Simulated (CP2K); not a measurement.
# CH5BO2 (methylboronic acid): an attempt with CP2K

Aim: a single-point energy of CH5BO2 (methylboronic acid).

The results are computed with CP2K 2026.2.

3 further runs of the same task are left out: 1 that didn't finish, 2 set aside as unsound or not needed.

**1. The system as given**

The species is CH5BO2 (9 atoms), meant as a singlet with charge 0. As SMILES, `CB(O)O`. Geometry: relaxed at GFN2-xTB. This is one conformer, not always the lowest.

Bond lengths: C1–B2 1.589 Å, B2–O3 1.357 Å, B2–O4 1.357 Å, C1–H5 1.085 Å, C1–H6 1.087 Å, C1–H7 1.084 Å, O3–H8 0.957 Å, O4–H9 0.958 Å. Some angles: C1–B2–O3 118.6°, C1–B2–O4 118.5°, O3–B2–O4 122.9°, B2–C1–H5 111.3°, B2–C1–H6 110.3°, B2–C1–H7 111.5°, B2–O3–H8 117.3°, B2–O4–H9 117.4°, H5–C1–H6 107.0°, H5–C1–H7 108.7°.

**2. The run**

File molecule.pdb:

```
HETATM    1 C    MOL A   1       0.629   0.549  -0.935  1.00  0.00           C
HETATM    2 B    MOL A   1      -0.163  -0.153   0.250  1.00  0.00           B
HETATM    3 O    MOL A   1      -1.362  -0.728  -0.022  1.00  0.00           O
HETATM    4 O    MOL A   1       0.388  -0.148   1.490  1.00  0.00           O
HETATM    5 H    MOL A   1       0.606  -0.054  -1.837  1.00  0.00           H
HETATM    6 H    MOL A   1       0.172   1.504  -1.180  1.00  0.00           H
HETATM    7 H    MOL A   1       1.663   0.736  -0.667  1.00  0.00           H
HETATM    8 H    MOL A   1      -1.827  -1.139   0.707  1.00  0.00           H
HETATM    9 H    MOL A   1      -0.107  -0.568   2.194  1.00  0.00           H
END
```

File molecule.inp:

```
&FORCE_EVAL
  METHOD QS
  &DFT
    CHARGE 0
    MULTIPLICITY 1
    &QUICKSTEP
      METHOD AM1
      EPS_DEFAULT 1.0E-10
      &SE
        &COULOMB
          CUTOFF [angstrom] 50
          RC_RANGE [angstrom] 0
        &END
        &EXCHANGE
          CUTOFF [angstrom] 50
          RC_RANGE [angstrom] 0
        &END
      &END
    &END
    # isolated system
    &POISSON
      PERIODIC NONE
      POISSON_SOLVER ANALYTIC
    &END
    # SCF settings
    &SCF
      SCF_GUESS ATOMIC
      EPS_SCF 1.0E-07
      MAX_SCF 80
      ADDED_MOS 4
      &DIAGONALIZATION
        ALGORITHM STANDARD
      &END
      &MIXING
        METHOD DIRECT_P_MIXING
        ALPHA 0.4
      &END
    &END
    # extra output
    &PRINT
      &MOMENTS
        PERIODIC F
        REFERENCE COM
        MAX_MOMENT 1
      &END
      &MO ON
        ENERGIES T
        OCCUPATION_NUMBERS T
        NDIGITS 6
        &EACH
          QS_SCF 0
        &END
        ADD_LAST NUMERIC
      &END
      &HIRSHFELD OFF
      &END
    &END
  &END
  # atoms, cell and kinds
  &SUBSYS
    # vacuum box
    &CELL
      ABC [angstrom] 13.5 12.6 14
      PERIODIC NONE
    &END
    &TOPOLOGY
      COORD_FILE_NAME molecule.pdb
      COORD_FILE_FORMAT PDB
      CONN_FILE_FORMAT OFF
      &CENTER_COORDINATES
      &END
    &END
  &END
&END

&GLOBAL
  PROJECT_NAME molecule
  RUN_TYPE ENERGY
  PRINT_LEVEL MEDIUM
&END
```

On the command line:

```
$ OMP_NUM_THREADS=1 cp2k.psmp -i molecule.inp > molecule.out 2>&1
```

Log:

```text
Possible matches for unknown subsection

 QUICKSTEP

   keyword UKS in section %__ROOT__%FORCE_EVAL%DFT score:  104
   keyword MULTIP in section %__ROOT__%FORCE_EVAL%DFT score:  104
   keyword ROKS in section %__ROOT__%FORCE_EVAL%DFT score:  103
   enum MULLIKEN in section %__ROOT__%FORCE_EVAL%DFT for keyword PLUS_U_METHOD score:  103
   keyword SUBCELLS in section %__ROOT__%FORCE_EVAL%DFT score:  103

 *******************************************************************************
 *   ___                                                                       *
 *  /   \                                                                      *
 * [ABORT]                                                                     *
 *  \___/               unknown subsection QUICKSTEP of section DFT            *
 *    |                                                                        *
 *  O/|                                                                        *
 * /| |                                                                        *
 * / \                                               input/input_parsing.F:192 *
 *******************************************************************************

 ===== Routine Calling Stack =====

            4 section_vals_parse
            3 section_vals_parse
            2 section_vals_parse
            1 read_input

Program received signal SIGABRT: Process abort signal.

Backtrace for this error:
#0  0x411896e7f957 in ???
#1  0x4118b7734cac in __pthread_kill_implementation
#2  0x4118b76dbfb7 in raise
#3  0x4118b76c5d37 in abort
#4  0x411897552d83 in ???
#5  0x411897554297 in ???
#6  0x4118976c3e77 in ???
#7  0x4118976c38f7 in ???
#8  0x4118976c38f7 in ???
#9  0x411896f99807 in ???
#10  0x411897804e8b in ???
#11  0x411897809d0b in ???
#12  0x411896f20db3 in ???
#13  0x411896f1ef13 in ???
#14  0x4118b76c6573 in __libc_start_call_main
#15  0x4118b76c6657 in __libc_start_main_impl
#16  0x411896f1f06f in ???
#17  0xffffffffffffffff in ???
```

Run time: 0.26 s. Hardware: 1 thread of Arm Neoverse V2, shared host.

**3. What went wrong**

The program refused the input.

The log says `\___/               unknown subsection QUICKSTEP of section DFT`. Cause: unknown section.
